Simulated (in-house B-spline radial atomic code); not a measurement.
# Tb³⁷⁺: excited configurations

Aim: the energies of several excited configurations of Tb³⁷⁺ above a reference configuration, each from its own self-consistent run.

Program: in-house B-spline radial atomic code version 1. Level of theory: Dirac-Hartree-Fock, average of configuration, Fermi nucleus, basis-set limit. These are calculated values, not measurements, unless marked.

**1. The system**

```
element       : terbium (Z = 65)
charge        : +37
electrons     : 28
configuration : [Ar] 3d10
Hamiltonian   : Dirac-Coulomb
nucleus       : Fermi, rms radius 5.060 fm
```

Outer shells as boxes (Hund's rule):

[Ar] 3d10
```
[Ar] core
3d [↑↓][↑↓][↑↓][↑↓][↑↓]
```

Settings of the run:

```ini
Z = 65
electrons = 28.0
configuration = [Ar] 3d10
hamiltonian = dirac
method = hf
spin_polarised = False
nucleus = fermi
rms_radius = 5.06
mass_number = 159
atomic_mass = 158.925353707
speed_of_light = 137.035999084
```

This reference run was done before. Its total energy is -10891.434357 hartree, and its levels are (the highest eight at most):

| orbital | occupation | energy (eV) | <r> (bohr) |
| --- | --- | --- | --- |
| 2s1/2 | 2 | -10349.0 | 0.09067 |
| 2p1/2 | 2 | -9899.89 | 0.07579 |
| 2p3/2 | 4 | -9147.42 | 0.08265 |
| 3s1/2 | 2 | -3470.14 | 0.2340 |
| 3p1/2 | 2 | -3277.33 | 0.2235 |
| 3p3/2 | 4 | -3112.27 | 0.2354 |
| 3d3/2 | 4 | -2791.95 | 0.2075 |
| 3d5/2 | 6 | -2755.87 | 0.2112 |

**2. Run with [Ar] 3d9 6f1**

The settings differ from step 1 so:

```diff
@@ -2,3 +2,3 @@
 electrons = 28.0
-configuration = [Ar] 3d10
+configuration = [Ar] 3d9 6f1
 hamiltonian = dirac
```

Main fields of the result record, rounded:

```text
{
  "status": "converged",
  "iterations": 8,
  "energy [hartree]": {"total": -10810.5270476, "kinetic": 11881.8156205, "nuclear": -24733.8947991, "coulomb": 2233.27246658, "exact_exchange": -191.72033559},
  "breit [hartree]": {"gaunt": 11.62948, "retardation": -1.191412, "frequency_dependence": -0.1670903},
  "qed [hartree]": {"self_energy": 8.545376, "uehling": -1.402526, "wichmann_kroll": 0.04542044},
  "recoil [hartree]": 0.02495371,
  "total_with_corrections [hartree]": -10793.0428443,
  "orbitals [hartree, bohr; first row names the columns]": [
    ["name", "occ", "eps", "<r>"],
    ["1s1/2", 2.0, -1984.8462, 0.0215],
    ["2s1/2", 2.0, -383.99257, 0.090608],
    ["2p1/2", 2.0, -367.5357, 0.075727],
    ["2p3/2", 4.0, -339.85472, 0.08257],
    ["3s1/2", 2.0, -130.09692, 0.23275],
    ["3p1/2", 2.0, -123.05033, 0.2222],
    ["3p3/2", 4.0, -116.90203, 0.23387],
    ["3d3/2", 3.6, -105.49344, 0.20563],
    ["3d5/2", 5.4, -104.143, 0.20931],
    ["6f5/2", 0.42857, -20.775684, 1.2105],
    ["6f7/2", 0.57143, -20.74096, 1.213]
  ],
  "sum_r [bohr^k]": {"-1": 380.5342, "1": 5.633845, "2": 2.681114},
  "energy_minus_base [hartree]": 80.9073097,
  "energy_minus_base_with_corrections [hartree]": 80.8392111
}
```

Wall time 0.74 s (1 thread, shared host).

energy_minus_base is the energy less that of the reference run.

**3. [Ar] 3d9 7p1**

The settings differ from step 2 so:

```diff
@@ -2,3 +2,3 @@
 electrons = 28.0
-configuration = [Ar] 3d9 6f1
+configuration = [Ar] 3d9 7p1
 hamiltonian = dirac
```

Results of the run:

```text
{
  "status": "converged",
  "iterations": 8,
  "energy [hartree]": {"total": -10806.5169943, "kinetic": 11878.2302491, "nuclear": -24718.5569969, "coulomb": 2225.4605756, "exact_exchange": -191.650821989},
  "breit [hartree]": {"gaunt": 11.63628, "retardation": -1.192344, "frequency_dependence": -0.1673232},
  "qed [hartree]": {"self_energy": 8.545915, "uehling": -1.40254, "wichmann_kroll": 0.04542111},
  "recoil [hartree]": 0.02494119,
  "total_with_corrections [hartree]": -10789.0266417,
  "orbitals [hartree, bohr; first row names the columns]": [
    ["name", "occ", "eps", "<r>"],
    ["1s1/2", 2.0, -1985.0924, 0.0215],
    ["2s1/2", 2.0, -384.27853, 0.090612],
    ["2p1/2", 2.0, -367.81587, 0.075729],
    ["2p3/2", 4.0, -340.13807, 0.082573],
    ["3s1/2", 2.0, -130.39017, 0.23272],
    ["3p1/2", 2.0, -123.3448, 0.22216],
    ["3p3/2", 4.0, -117.19467, 0.23383],
    ["3d3/2", 3.6, -105.78671, 0.2056],
    ["3d5/2", 5.4, -104.43611, 0.20928],
    ["7p1/2", 0.33333, -16.946571, 1.6584],
    ["7p3/2", 0.66667, -16.645088, 1.6889]
  ],
  "sum_r [bohr^k]": {"-1": 380.2982, "1": 6.100112, "2": 4.162293},
  "energy_minus_base [hartree]": 84.917363,
  "energy_minus_base_with_corrections [hartree]": 84.8554138
}
```

Run time: 0.63 s. Hardware: 1 thread, shared host.

Radial density 4πr²n(r) and radial functions P(r) = rR(r):

| r (bohr) | 4πr²n | 3d5/2 | 7p3/2 |
| --- | --- | --- | --- |
| 0.00203 | 13.50 | 0.0001 | 0.0034 |
| 0.00309 | 24.66 | 0.0004 | 0.0074 |
| 0.00471 | 41.98 | 0.0012 | 0.0159 |
| 0.00716 | 63.96 | 0.0040 | 0.0331 |
| 0.0109 | 83.36 | 0.0127 | 0.0660 |
| 0.0166 | 88.13 | 0.0394 | 0.1229 |
| 0.0252 | 79.00 | 0.1137 | 0.2039 |
| 0.0384 | 84.27 | 0.3041 | 0.2802 |
| 0.0584 | 109.7 | 0.7127 | 0.2582 |
| 0.0889 | 97.93 | 1.3932 | 0.0193 |
| 0.135 | 78.32 | 2.0921 | -0.3354 |
| 0.206 | 87.27 | 2.1682 | -0.2498 |
| 0.313 | 35.84 | 1.3176 | 0.4139 |
| 0.476 | 2.445 | 0.3625 | 0.0683 |
| 0.725 | 0.2424 | 0.0293 | -0.4994 |
| 1.10 | 0.5393 | 0.0004 | 0.7371 |
| 1.68 | 0.8495 | 0.0000 | -0.9019 |
| 2.55 | 0.1444 | 0.0000 | -0.3921 |
| 3.89 | 2.456e-05 | 0.0000 | -0.0053 |
| 5.91 | 4.610e-10 | 0.0000 | 0.0000 |

On the record's full grid the radial density has clear maxima near r = 0.017, 0.072, 0.21, 1.1, 2.1 bohr.

X-ray form factor of the spherical density:

| sinθ/λ (1/Å) | f (electrons) |
| --- | --- |
| 0 | 28.000 |
| 0.1 | 27.713 |
| 0.2 | 27.053 |
| 0.3 | 26.379 |
| 0.4 | 25.827 |
| 0.6 | 24.562 |
| 0.8 | 22.754 |
| 1 | 20.792 |
| 1.4 | 16.597 |
| 1.8 | 12.844 |
| 2.5 | 8.337 |
| 4 | 4.981 |
| 6 | 3.112 |

**4. [Ar] 3d9 4s1**

The settings differ from step 3 so:

```diff
@@ -2,3 +2,3 @@
 electrons = 28.0
-configuration = [Ar] 3d9 7p1
+configuration = [Ar] 3d9 4s1
 hamiltonian = dirac
```

Results of the run:

```text
{
  "status": "converged",
  "iterations": 8,
  "energy [hartree]": {"total": -10851.2838453, "kinetic": 11928.8122673, "nuclear": -24857.3449377, "coulomb": 2269.63429563, "exact_exchange": -192.385470498},
  "breit [hartree]": {"gaunt": 11.67206, "retardation": -1.196152, "frequency_dependence": -0.1665954},
  "qed [hartree]": {"self_energy": 8.580601, "uehling": -1.40793, "wichmann_kroll": 0.04559168},
  "recoil [hartree]": 0.02507066,
  "total_with_corrections [hartree]": -10833.7312012,
  "orbitals [hartree, bohr; first row names the columns]": [
    ["name", "occ", "eps", "<r>"],
    ["1s1/2", 2.0, -1983.2119, 0.0215],
    ["2s1/2", 2.0, -382.591, 0.090616],
    ["2p1/2", 2.0, -366.06664, 0.075745],
    ["2p3/2", 4.0, -338.40202, 0.082592],
    ["3s1/2", 2.0, -128.94307, 0.23288],
    ["3p1/2", 2.0, -121.82823, 0.22243],
    ["3p3/2", 4.0, -115.69456, 0.23417],
    ["3d3/2", 3.6, -104.23485, 0.20595],
    ["3d5/2", 5.4, -102.88939, 0.20964],
    ["4s1/2", 1.0, -61.518952, 0.46799]
  ],
  "sum_r [bohr^k]": {"-1": 382.4334, "1": 4.894875, "2": 1.260682},
  "energy_minus_base [hartree]": 40.150512,
  "energy_minus_base_with_corrections [hartree]": 40.1508543
}
```

Run time: 0.53 s. Hardware: 1 thread, shared host.

**5. [Ar] 3d9 5g1**

The settings differ from step 4 so:

```diff
@@ -2,3 +2,3 @@
 electrons = 28.0
-configuration = [Ar] 3d9 4s1
+configuration = [Ar] 3d9 5g1
 hamiltonian = dirac
```

Results of the run:

```text
{
  "status": "converged",
  "iterations": 8,
  "energy [hartree]": {"total": -10818.7853994, "kinetic": 11890.0888353, "nuclear": -24762.7379837, "coulomb": 2245.46946763, "exact_exchange": -191.605718691},
  "breit [hartree]": {"gaunt": 11.62763, "retardation": -1.190849, "frequency_dependence": -0.167108},
  "qed [hartree]": {"self_energy": 8.54553, "uehling": -1.402544, "wichmann_kroll": 0.04542103},
  "recoil [hartree]": 0.02500027,
  "total_with_corrections [hartree]": -10801.3023158,
  "orbitals [hartree, bohr; first row names the columns]": [
    ["name", "occ", "eps", "<r>"],
    ["1s1/2", 2.0, -1984.404, 0.0215],
    ["2s1/2", 2.0, -383.55381, 0.090608],
    ["2p1/2", 2.0, -367.09659, 0.075726],
    ["2p3/2", 4.0, -339.41572, 0.08257],
    ["3s1/2", 2.0, -129.62805, 0.23271],
    ["3p1/2", 2.0, -122.58381, 0.22215],
    ["3p3/2", 4.0, -116.43226, 0.23382],
    ["3d3/2", 3.6, -105.03111, 0.20558],
    ["3d5/2", 5.4, -103.67986, 0.20926],
    ["5g7/2", 0.44444, -29.026205, 0.7156],
    ["5g9/2", 0.55556, -29.004135, 0.71654]
  ],
  "sum_r [bohr^k]": {"-1": 380.9779, "1": 5.137172, "2": 1.572194},
  "energy_minus_base [hartree]": 72.6489578,
  "energy_minus_base_with_corrections [hartree]": 72.5797396
}
```

It took 0.73 s on 1 thread, shared host.

**6. Configuration [Ne] 3s2 3p5 3d10 7g1**

The settings differ from step 5 so:

```diff
@@ -2,3 +2,3 @@
 electrons = 28.0
-configuration = [Ar] 3d9 5g1
+configuration = [Ne] 3s2 3p5 3d10 7g1
 hamiltonian = dirac
```

Results of the run:

```text
{
  "status": "converged",
  "iterations": 8,
  "energy [hartree]": {"total": -10789.9652216, "kinetic": 11854.1264457, "nuclear": -24683.3996455, "coulomb": 2230.1874409, "exact_exchange": -190.879462623},
  "breit [hartree]": {"gaunt": 11.53755, "retardation": -1.177127, "frequency_dependence": -0.1627676},
  "qed [hartree]": {"self_energy": 8.535497, "uehling": -1.402183, "wichmann_kroll": 0.04540535},
  "recoil [hartree]": 0.02486678,
  "total_with_corrections [hartree]": -10772.5639772,
  "orbitals [hartree, bohr; first row names the columns]": [
    ["name", "occ", "eps", "<r>"],
    ["1s1/2", 2.0, -1985.4202, 0.021497],
    ["2s1/2", 2.0, -384.02286, 0.090596],
    ["2p1/2", 2.0, -367.60439, 0.075787],
    ["2p3/2", 4.0, -339.89844, 0.08265],
    ["3s1/2", 2.0, -129.99188, 0.23294],
    ["3p1/2", 1.6667, -123.23529, 0.22222],
    ["3p3/2", 3.3333, -117.10645, 0.23388],
    ["3d3/2", 4.0, -105.44759, 0.20587],
    ["3d5/2", 6.0, -104.10479, 0.20955],
    ["7g7/2", 0.44444, -14.823345, 1.6562],
    ["7g9/2", 0.55556, -14.815014, 1.6574]
  ],
  "sum_r [bohr^k]": {"-1": 379.7573, "1": 6.059833, "2": 4.110421},
  "energy_minus_base [hartree]": 101.469136,
  "energy_minus_base_with_corrections [hartree]": 101.318078
}
```

Wall time 0.8 s (1 thread, shared host).

**7. Energies above the reference**

| net move | configuration | energy above the reference (eV) | with Breit, QED, recoil (eV) | largest <r> (bohr) |
| --- | --- | --- | --- | --- |
| 3d → 4s | [Ar] 3d9 4s1 | 1092.55 | 1092.56 | 0.468 |
| 3d → 5g | [Ar] 3d9 5g1 | 1976.88 | 1975.00 | 0.717 |
| 3d → 6f | [Ar] 3d9 6f1 | 2201.60 | 2199.75 | 1.21 |
| 3d → 7p | [Ar] 3d9 7p1 | 2310.72 | 2309.03 | 1.69 |
| 3p → 7g | [Ne] 3s2 3p5 3d10 7g1 | 2761.12 | 2757.01 | 1.66 |

Quantum defects of the promoted electron, δ = n − ζ/√(−2ε) with ζ = 38 and ε its orbital energy in hartree:

| promotion | δ |
| --- | --- |
| 3d → 4s | 0.574 |
| 3d → 5g | 0.012 |
| 3d → 6f | 0.102 |
| 3d → 7p | 0.434 |
| 3p → 7g | 0.020 |

**Reading.** The lowest of them is 3d → 4s at 1092.55 eV and the highest 3p → 7g at 2761.12 eV. These are averages over configurations, without correlation, not spectroscopic levels.
